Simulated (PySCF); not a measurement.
# C2H5GeNO2: core binding energies at several levels of theory, part 2 of 4

PySCF 2.14.0. Atoms count from 0. Earlier steps stand in the parts before.

## 5. Core-electron binding energies: PBE0, X2C

The job: settings as JSON, then the geometry in Å.

```
{"job": {"kind": "xps", "xc": "PBE0"}, "charge": 0, "multiplicity": 1}
O      2.567501     0.222008    -0.420192
C      2.177887    -0.159924     0.649402
C      0.697041    -0.338101     0.979311
O      0.358052    -0.737190     2.077966
N     -0.139019    -0.021500    -0.028090
Ge    -1.982766    -0.206421     0.199562
H      2.853577    -0.420482     1.498665
H      0.311097     0.283256    -0.887660
H     -2.426871     0.702716     1.349206
H     -2.296982    -1.679611     0.479380
H     -2.568386     0.251242    -1.144017
```

With the program's defaults for keys left out, this is: delta-SCF UKS PBE0, pcX-2 on the ionised atom, pcseg-1 elsewhere, spin-free X2C.

Log:

```text
ground state, core basis on atom 0 (O), 153 functions
  cycle   1  E = -2377.76597000  |g| = 1.05e+00
  cycle   2  E = -2376.94003494  |g| = 2.32e+00
  cycle   3  E = -2377.97967680  |g| = 1.61e-01
  cycle   4  E = -2377.98144392  |g| = 1.39e-01
  cycle   5  E = -2377.98514418  |g| = 3.97e-02
  cycle   6  E = -2377.98546158  |g| = 1.03e-02
  cycle   7  E = -2377.98548086  |g| = 3.68e-03
  cycle   8  E = -2377.98548310  |g| = 7.74e-04
  cycle   9  E = -2377.98548317  |g| = 2.09e-04
  E(ground) = -2377.98860367 Eh
hole in O 1s of atom 0
  cycle   1  E = -2357.37488984  |g| = 2.23e+00
  cycle   2  E = -2356.07852066  |g| = 2.36e+00
  cycle   3  E = -2357.88210669  |g| = 7.69e-01
  cycle   4  E = -2358.12854416  |g| = 4.34e-01
  cycle   5  E = -2358.15859168  |g| = 3.12e-01
  cycle   6  E = -2358.19545782  |g| = 1.12e-01
  cycle   7  E = -2358.20085358  |g| = 2.65e-02
  cycle   8  E = -2358.20114535  |g| = 4.35e-03
  cycle   9  E = -2358.20115878  |g| = 1.66e-03
  cycle  10  E = -2358.20116609  |g| = 1.05e-03
  cycle  11  E = -2358.20117136  |g| = 9.09e-04
  cycle  12  E = -2358.20117705  |g| = 8.67e-04
  cycle  13  E = -2358.20117870  |g| = 8.63e-04
  cycle  14  E = -2358.20118172  |g| = 8.65e-04
  cycle  15  E = -2358.20117621  |g| = 8.57e-04
  cycle  16  E = -2358.20115481  |g| = 8.88e-04
  cycle  17  E = -2358.20115549  |g| = 8.33e-04
  cycle  18  E = -2358.20101786  |g| = 5.78e-03
  cycle  19  E = -2358.20104508  |g| = 4.63e-03
  cycle  20  E = -2358.20089857  |g| = 1.25e-02
  cycle  21  E = -2358.20089078  |g| = 1.18e-02
  cycle  22  E = -2358.20104442  |g| = 6.70e-03
  cycle  23  E = -2358.20105714  |g| = 6.23e-03
  cycle  24  E = -2358.20102671  |g| = 7.99e-03
  cycle  25  E = -2358.20104985  |g| = 7.86e-03
  cycle  26  E = -2358.20099624  |g| = 6.42e-03
  cycle  27  E = -2358.20098499  |g| = 6.71e-03
  cycle  28  E = -2358.20100204  |g| = 5.62e-03
  cycle  29  E = -2358.20100459  |g| = 5.42e-03
  cycle  30  E = -2358.20101103  |g| = 4.96e-03
  cycle  31  E = -2358.20104280  |g| = 2.75e-03
  cycle  32  E = -2358.20107238  |g| = 2.26e-03
  cycle  33  E = -2358.20107303  |g| = 2.25e-03
  cycle  34  E = -2358.20106882  |g| = 2.26e-03
  cycle  35  E = -2358.20109353  |g| = 1.37e-03
  cycle  36  E = -2358.20105454  |g| = 1.76e-03
  cycle  37  E = -2358.20084993  |g| = 8.41e-03
  cycle  38  E = -2358.20099395  |g| = 4.96e-03
  cycle  39  E = -2358.20089917  |g| = 7.99e-03
  cycle  40  E = -2358.20096111  |g| = 5.94e-03
  cycle  41  E = -2358.20101186  |g| = 4.54e-03
  cycle  42  E = -2358.20103015  |g| = 4.20e-03
  cycle  43  E = -2358.20101346  |g| = 4.12e-03
  cycle  44  E = -2358.20105418  |g| = 3.21e-03
  cycle  45  E = -2358.20105021  |g| = 3.40e-03
  cycle  46  E = -2358.20106576  |g| = 3.09e-03
  cycle  47  E = -2358.20109989  |g| = 3.95e-03
  cycle  48  E = -2358.20102076  |g| = 4.99e-03
  cycle  49  E = -2358.20090966  |g| = 8.81e-03
  cycle  50  E = -2358.20092751  |g| = 8.12e-03
hole again with damping 0.5
  cycle   1  E = -2357.37488984  |g| = 2.23e+00
  cycle   2  E = -2356.07852066  |g| = 2.36e+00
  cycle   3  E = -2357.84568889  |g| = 8.21e-01
  cycle   4  E = -2358.17181818  |g| = 2.58e-01
  cycle   5  E = -2358.18620557  |g| = 1.89e-01
  cycle   6  E = -2358.06285575  |g| = 5.67e-01
  cycle   7  E = -2358.20095845  |g| = 1.97e-02
  cycle   8  E = -2358.20111609  |g| = 9.45e-03
  cycle   9  E = -2358.20116134  |g| = 1.54e-03
  cycle  10  E = -2358.20116723  |g| = 1.03e-03
  cycle  11  E = -2358.20117285  |g| = 8.97e-04
  cycle  12  E = -2358.20117909  |g| = 8.79e-04
  cycle  13  E = -2358.20118096  |g| = 8.54e-04
  cycle  14  E = -2358.20118302  |g| = 8.58e-04
  cycle  15  E = -2358.20114979  |g| = 9.52e-04
  cycle  16  E = -2358.20101890  |g| = 6.21e-03
  cycle  17  E = -2358.20091859  |g| = 1.17e-02
  cycle  18  E = -2358.20079528  |g| = 1.49e-02
  cycle  19  E = -2358.20102186  |g| = 8.09e-03
  cycle  20  E = -2358.20105860  |g| = 6.27e-03
  cycle  21  E = -2358.20115289  |g| = 2.12e-03
  cycle  22  E = -2358.20119340  |g| = 1.03e-03
  cycle  23  E = -2358.20125634  |g| = 5.89e-03
  cycle  24  E = -2358.20103853  |g| = 9.52e-03
  cycle  25  E = -2358.20077429  |g| = 2.11e-02
  cycle  26  E = -2358.20095296  |g| = 1.63e-02
  cycle  27  E = -2358.20118327  |g| = 4.75e-03
  cycle  28  E = -2358.20121643  |g| = 6.76e-03
  cycle  29  E = -2358.20106201  |g| = 1.46e-02
  cycle  30  E = -2358.20127630  |g| = 6.94e-03
  cycle  31  E = -2358.20130415  |g| = 7.46e-04
  cycle  32  E = -2358.20130451  |g| = 7.99e-04
  cycle  33  E = -2358.20130347  |g| = 6.24e-04
  cycle  34  E = -2358.20130340  |g| = 8.80e-04
  cycle  35  E = -2358.20130244  |g| = 1.08e-03
  cycle  36  E = -2358.20130520  |g| = 8.50e-05
  E(ion) = -2358.20441399 Eh   <S^2> = 0.8229   hole on atom = 1.000   binding energy = 538.355 eV
ground state, core basis on atom 1 (C), 153 functions
  cycle   1  E = -2377.96259259  |g| = 8.56e-02
  cycle   2  E = -2377.96016086  |g| = 1.30e-01
  cycle   3  E = -2377.96323352  |g| = 2.39e-02
  cycle   4  E = -2377.96334397  |g| = 2.73e-03
  cycle   5  E = -2377.96334419  |g| = 1.19e-03
  cycle   6  E = -2377.96334454  |g| = 1.72e-04
  E(ground) = -2377.96635068 Eh
hole in C 1s of atom 1
  cycle   1  E = -2366.62794246  |g| = 1.50e+00
  cycle   2  E = -2364.57534745  |g| = 2.26e+00
  cycle   3  E = -2366.88796589  |g| = 7.34e-01
  cycle   4  E = -2367.03470497  |g| = 5.71e-01
  cycle   5  E = -2367.14833177  |g| = 2.05e-01
  cycle   6  E = -2367.15865566  |g| = 1.33e-01
  cycle   7  E = -2367.16598952  |g| = 4.11e-02
  cycle   8  E = -2367.16669165  |g| = 1.17e-02
  cycle   9  E = -2367.16683551  |g| = 5.99e-03
  cycle  10  E = -2367.16693854  |g| = 3.58e-03
  cycle  11  E = -2367.16702576  |g| = 2.08e-03
  cycle  12  E = -2367.16704051  |g| = 1.61e-03
  cycle  13  E = -2367.16704827  |g| = 1.05e-03
  cycle  14  E = -2367.16705249  |g| = 8.30e-04
  cycle  15  E = -2367.16704883  |g| = 8.46e-04
  cycle  16  E = -2367.16702364  |g| = 8.04e-04
  cycle  17  E = -2367.16700924  |g| = 7.49e-04
  cycle  18  E = -2367.16699455  |g| = 1.52e-03
  cycle  19  E = -2367.16699252  |g| = 2.20e-03
  cycle  20  E = -2367.16699103  |g| = 1.61e-03
  cycle  21  E = -2367.16699152  |g| = 8.62e-04
  cycle  22  E = -2367.16699093  |g| = 7.78e-04
  cycle  23  E = -2367.16699042  |g| = 5.29e-04
  cycle  24  E = -2367.16699065  |g| = 5.16e-05
  E(ion) = -2367.17000902 Eh   <S^2> = 0.8150   hole on atom = 1.000   binding energy = 293.783 eV
ground state, core basis on atom 2 (C), 153 functions
  cycle   1  E = -2377.96433074  |g| = 6.33e-02
  cycle   2  E = -2377.96427527  |g| = 3.24e-02
  cycle   3  E = -2377.96434036  |g| = 2.76e-02
  cycle   4  E = -2377.96446566  |g| = 9.89e-03
  cycle   5  E = -2377.96448452  |g| = 9.53e-04
  cycle   6  E = -2377.96448489  |g| = 1.84e-04
  E(ground) = -2377.96759550 Eh
hole in C 1s of atom 2
  cycle   1  E = -2366.62907546  |g| = 1.52e+00
  cycle   2  E = -2364.89633886  |g| = 2.32e+00
  cycle   3  E = -2367.01074826  |g| = 5.70e-01
  cycle   4  E = -2367.03209988  |g| = 5.99e-01
  cycle   5  E = -2367.16518693  |g| = 1.53e-01
  cycle   6  E = -2367.16994375  |g| = 1.14e-01
  cycle   7  E = -2367.17546298  |g| = 1.46e-02
  cycle   8  E = -2367.17554462  |g| = 6.27e-03
  cycle   9  E = -2367.17556476  |g| = 2.04e-03
  cycle  10  E = -2367.17556917  |g| = 9.79e-04
  cycle  11  E = -2367.17557098  |g| = 3.23e-04
  E(ion) = -2367.17865766 Eh   <S^2> = 0.7693   hole on atom = 1.000   binding energy = 293.582 eV
ground state, core basis on atom 3 (O), 153 functions
  cycle   1  E = -2377.98525864  |g| = 9.49e-02
  cycle   2  E = -2377.98438701  |g| = 7.90e-02
  cycle   3  E = -2377.98476099  |g| = 6.45e-02
  cycle   4  E = -2377.98551090  |g| = 8.30e-03
  cycle   5  E = -2377.98552496  |g| = 9.65e-04
  cycle   6  E = -2377.98552676  |g| = 4.20e-04
  E(ground) = -2377.98869356 Eh
hole in O 1s of atom 3
  cycle   1  E = -2357.42118765  |g| = 2.24e+00
  cycle   2  E = -2357.04007900  |g| = 2.15e+00
  cycle   3  E = -2358.12874852  |g| = 5.66e-01
  cycle   4  E = -2358.15488623  |g| = 4.93e-01
  cycle   5  E = -2358.25878981  |g| = 5.58e-02
  cycle   6  E = -2358.25942098  |g| = 3.80e-02
  cycle   7  E = -2358.25997916  |g| = 9.96e-03
  cycle   8  E = -2358.26002332  |g| = 1.54e-03
  cycle   9  E = -2358.26002524  |g| = 7.42e-04
  cycle  10  E = -2358.26002684  |g| = 3.78e-04
  E(ion) = -2358.26319793 Eh   <S^2> = 0.7598   hole on atom = 1.000   binding energy = 536.758 eV
ground state, core basis on atom 4 (N), 153 functions
  cycle   1  E = -2377.97149840  |g| = 9.13e-02
  cycle   2  E = -2377.96907330  |g| = 1.24e-01
  cycle   3  E = -2377.97182382  |g| = 3.98e-02
  cycle   4  E = -2377.97213666  |g| = 3.55e-03
  cycle   5  E = -2377.97214008  |g| = 1.38e-03
  cycle   6  E = -2377.97214037  |g| = 1.76e-04
  E(ground) = -2377.97506939 Eh
hole in N 1s of atom 4
  cycle   1  E = -2362.37618697  |g| = 1.88e+00
  cycle   2  E = -2361.58805201  |g| = 2.19e+00
  cycle   3  E = -2362.93989782  |g| = 6.21e-01
  cycle   4  E = -2362.99387124  |g| = 5.00e-01
  cycle   5  E = -2363.08719445  |g| = 5.90e-02
  cycle   6  E = -2363.08842319  |g| = 2.32e-02
  cycle   7  E = -2363.08858870  |g| = 1.15e-02
  cycle   8  E = -2363.08864254  |g| = 2.01e-03
  cycle   9  E = -2363.08864370  |g| = 5.47e-04
  cycle  10  E = -2363.08864446  |g| = 2.98e-04
  E(ion) = -2363.09153093 Eh   <S^2> = 0.7615   hole on atom = 1.000   binding energy = 405.002 eV
```

It took 1.7 min on 1 thread of Arm Neoverse V1, shared host; peak memory 0.6 GiB.

The holes in one table. −ε is the ground-state orbital energy:

```tsv
hole	stands for	environment	ΔSCF (eV)	−ε (eV)	⟨S²⟩
O1s on O0	O0	aldehyde oxygen	538.36	524.0	0.823
C1s on C1	C1	aldehyde carbonyl carbon	293.78	281.5	0.815
C1s on C2	C2	amide carbonyl carbon	293.58	281.5	0.769
O1s on O3	O3	amide-type carbonyl oxygen	536.76	522.8	0.760
N1s on N4	N4	amide-type nitrogen	405.00	392.5	0.762
```

## 6. Core holes by ΔSCF: PBE, X2C

Same as in step 5 but for these lines:

```diff
@@ -1,2 +1,2 @@
-{"job": {"kind": "xps", "xc": "PBE0"}, "charge": 0, "multiplicity": 1}
+{"job": {"kind": "xps", "xc": "PBE"}, "charge": 0, "multiplicity": 1}
 O      2.567501     0.222008    -0.420192
```

With the program's defaults for keys left out, this is: delta-SCF UKS PBE, pcX-2 on the ionised atom, pcseg-1 elsewhere, spin-free X2C.

Log:

```text
ground state, core basis on atom 0 (O), 153 functions
  cycle   1  E = -2377.70152932  |g| = 1.13e+00
  cycle   2  E = -2375.68937041  |g| = 3.22e+00
  cycle   3  E = -2377.90885833  |g| = 4.15e-01
  cycle   4  E = -2377.91104076  |g| = 4.14e-01
  cycle   5  E = -2377.94393595  |g| = 1.34e-01
  cycle   6  E = -2377.94754762  |g| = 3.27e-02
  cycle   7  E = -2377.94773656  |g| = 1.15e-02
  cycle   8  E = -2377.94777065  |g| = 1.61e-03
  cycle   9  E = -2377.94776962  |g| = 6.42e-04
  cycle  10  E = -2377.94776959  |g| = 1.73e-04
  E(ground) = -2377.95209613 Eh
hole in O 1s of atom 0
  cycle   1  E = -2357.34997254  |g| = 2.24e+00
  cycle   2  E = -2355.03915154  |g| = 2.95e+00
  cycle   3  E = -2357.58879553  |g| = 1.07e+00
  cycle   4  E = -2356.54389534  |g| = 1.58e+00
  cycle   5  E = -2357.89364161  |g| = 7.73e-01
  cycle   6  E = -2358.11058276  |g| = 3.47e-01
  cycle   7  E = -2358.16595378  |g| = 1.65e-01
  cycle   8  E = -2358.14295626  |g| = 2.00e-01
  cycle   9  E = -2358.17459939  |g| = 8.74e-02
  cycle  10  E = -2358.17930517  |g| = 2.17e-02
  cycle  11  E = -2358.17922275  |g| = 2.11e-02
  cycle  12  E = -2358.17954925  |g| = 6.45e-03
  cycle  13  E = -2358.17958894  |g| = 3.65e-03
  cycle  14  E = -2358.17961245  |g| = 3.83e-03
  cycle  15  E = -2358.17962383  |g| = 6.16e-04
  cycle  16  E = -2358.17962478  |g| = 6.64e-04
  cycle  17  E = -2358.17962593  |g| = 1.73e-04
  E(ion) = -2358.18394065 Eh   <S^2> = 0.8332   hole on atom = 1.000   binding energy = 537.919 eV
ground state, core basis on atom 1 (C), 153 functions
  cycle   1  E = -2377.92427390  |g| = 1.02e-01
  cycle   2  E = -2377.91643449  |g| = 2.13e-01
  cycle   3  E = -2377.92486737  |g| = 4.44e-02
  cycle   4  E = -2377.92520551  |g| = 1.58e-02
  cycle   5  E = -2377.92525718  |g| = 4.74e-03
  cycle   6  E = -2377.92526091  |g| = 1.06e-03
  cycle   7  E = -2377.92526321  |g| = 3.86e-04
  E(ground) = -2377.92940661 Eh
hole in C 1s of atom 1
  cycle   1  E = -2366.61125366  |g| = 1.51e+00
  cycle   2  E = -2363.65518048  |g| = 2.73e+00
  cycle   3  E = -2366.72073530  |g| = 9.31e-01
  cycle   4  E = -2365.54326542  |g| = 1.56e+00
  cycle   5  E = -2366.94240908  |g| = 6.84e-01
  cycle   6  E = -2367.09426873  |g| = 3.31e-01
  cycle   7  E = -2366.86590354  |g| = 6.62e-01
  cycle   8  E = -2367.13777782  |g| = 1.61e-01
  cycle   9  E = -2366.85348288  |g| = 6.04e-01
  cycle  10  E = -2366.96331142  |g| = 4.93e-01
  cycle  11  E = -2367.04027392  |g| = 3.78e-01
  cycle  12  E = -2367.05607808  |g| = 3.55e-01
  cycle  13  E = -2367.05673057  |g| = 3.54e-01
  cycle  14  E = -2367.05587021  |g| = 3.54e-01
  cycle  15  E = -2367.11283080  |g| = 2.46e-01
  cycle  16  E = -2367.06101915  |g| = 3.52e-01
  cycle  17  E = -2367.15691542  |g| = 5.59e-02
  cycle  18  E = -2367.14953444  |g| = 1.06e-01
  cycle  19  E = -2367.15491293  |g| = 7.22e-02
  cycle  20  E = -2367.15143636  |g| = 9.48e-02
  cycle  21  E = -2367.15899111  |g| = 2.94e-03
  cycle  22  E = -2367.15893739  |g| = 8.79e-03
  cycle  23  E = -2367.15899863  |g| = 1.02e-03
  cycle  24  E = -2367.15898877  |g| = 3.54e-03
  cycle  25  E = -2367.15899607  |g| = 2.19e-03
  cycle  26  E = -2367.15899830  |g| = 1.32e-03
  cycle  27  E = -2367.15899845  |g| = 1.11e-03
  cycle  28  E = -2367.15899895  |g| = 5.85e-04
  cycle  29  E = -2367.15899882  |g| = 4.44e-04
  E(ion) = -2367.16315758 Eh   <S^2> = 1.0107   hole on atom = 1.000   binding energy = 292.965 eV
ground state, core basis on atom 2 (C), 153 functions
  cycle   1  E = -2377.92582776  |g| = 7.80e-02
  cycle   2  E = -2377.92539311  |g| = 5.58e-02
  cycle   3  E = -2377.92519957  |g| = 6.48e-02
  cycle   4  E = -2377.92583078  |g| = 2.92e-02
  cycle   5  E = -2377.92602365  |g| = 4.30e-03
  cycle   6  E = -2377.92602904  |g| = 1.09e-03
  cycle   7  E = -2377.92602793  |g| = 5.87e-04
  cycle   8  E = -2377.92602801  |g| = 3.83e-05
  E(ground) = -2377.93030943 Eh
hole in C 1s of atom 2
  cycle   1  E = -2366.61449190  |g| = 1.53e+00
  cycle   2  E = -2363.43176071  |g| = 2.93e+00
  cycle   3  E = -2366.81564883  |g| = 8.37e-01
  cycle   4  E = -2366.70994341  |g| = 1.04e+00
  cycle   5  E = -2367.10495046  |g| = 3.68e-01
  cycle   6  E = -2367.11688295  |g| = 3.17e-01
  cycle   7  E = -2367.16379653  |g| = 7.18e-02
  cycle   8  E = -2367.16574424  |g| = 2.87e-02
  cycle   9  E = -2367.16606386  |g| = 5.43e-03
  cycle  10  E = -2367.16607701  |g| = 1.03e-03
  cycle  11  E = -2367.16607775  |g| = 3.58e-04
  E(ion) = -2367.17033526 Eh   <S^2> = 0.7649   hole on atom = 1.000   binding energy = 292.794 eV
ground state, core basis on atom 3 (O), 153 functions
  cycle   1  E = -2377.94733354  |g| = 1.19e-01
  cycle   2  E = -2377.94291440  |g| = 1.58e-01
  cycle   3  E = -2377.94461485  |g| = 1.26e-01
  cycle   4  E = -2377.94757719  |g| = 2.90e-02
  cycle   5  E = -2377.94776410  |g| = 3.03e-03
  cycle   6  E = -2377.94776452  |g| = 2.31e-03
  cycle   7  E = -2377.94776578  |g| = 7.79e-04
  cycle   8  E = -2377.94776649  |g| = 1.47e-04
  E(ground) = -2377.95214441 Eh
hole in O 1s of atom 3
  cycle   1  E = -2357.39403659  |g| = 2.25e+00
  cycle   2  E = -2356.24281001  |g| = 2.63e+00
  cycle   3  E = -2357.84555561  |g| = 9.33e-01
  cycle   4  E = -2357.87734370  |g| = 9.10e-01
  cycle   5  E = -2358.22394635  |g| = 1.53e-01
  cycle   6  E = -2358.22094844  |g| = 1.71e-01
  cycle   7  E = -2358.23301721  |g| = 3.08e-02
  cycle   8  E = -2358.23350683  |g| = 4.28e-03
  cycle   9  E = -2358.23351599  |g| = 7.36e-04
  cycle  10  E = -2358.23351666  |g| = 1.94e-04
  E(ion) = -2358.23790622 Eh   <S^2> = 0.7578   hole on atom = 1.000   binding energy = 536.452 eV
ground state, core basis on atom 4 (N), 153 functions
  cycle   1  E = -2377.93331314  |g| = 1.09e-01
  cycle   2  E = -2377.92462557  |g| = 2.12e-01
  cycle   3  E = -2377.93288371  |g| = 7.57e-02
  cycle   4  E = -2377.93406390  |g| = 1.48e-02
  cycle   5  E = -2377.93411214  |g| = 3.39e-03
  cycle   6  E = -2377.93411431  |g| = 1.30e-03
  cycle   7  E = -2377.93411210  |g| = 4.87e-04
  E(ground) = -2377.93819100 Eh
hole in N 1s of atom 4
  cycle   1  E = -2362.35088990  |g| = 1.90e+00
  cycle   2  E = -2360.10808347  |g| = 2.96e+00
  cycle   3  E = -2362.64763615  |g| = 1.01e+00
  cycle   4  E = -2362.74104738  |g| = 9.09e-01
  cycle   5  E = -2363.05035206  |g| = 1.71e-01
  cycle   6  E = -2363.06257218  |g| = 6.53e-02
  cycle   7  E = -2363.06318262  |g| = 5.53e-02
  cycle   8  E = -2363.06439955  |g| = 1.04e-02
  cycle   9  E = -2363.06444140  |g| = 2.25e-03
  cycle  10  E = -2363.06444334  |g| = 6.74e-04
  cycle  11  E = -2363.06444349  |g| = 1.01e-04
  E(ion) = -2363.06845692 Eh   <S^2> = 0.7594   hole on atom = 1.000   binding energy = 404.626 eV
```

Wall time 29 s (1 thread of Arm Neoverse V1, shared host); peak memory 0.49 GiB.

Binding energies by hole, beside the orbital energy of the ground state; the difference holds orbital relaxation and, for a density functional, its self-interaction error:

```tsv
hole	stands for	environment	ΔSCF (eV)	−ε (eV)	⟨S²⟩
O1s on O0	O0	aldehyde oxygen	537.92	511.5	0.833
C1s on C1	C1	aldehyde carbonyl carbon	292.96 (doubtful)	272.0	1.011
C1s on C2	C2	amide carbonyl carbon	292.79	271.9	0.765
O1s on O3	O3	amide-type carbonyl oxygen	536.45	510.3	0.758
N1s on N4	N4	amide-type nitrogen	404.63	381.6	0.759
```

Doubtful: the ion did not converge, its hole moved, or its ⟨S²⟩ is well above 0.75. Rows just under that mark are hardly safer.

(Part 2 of 4 ends here.)
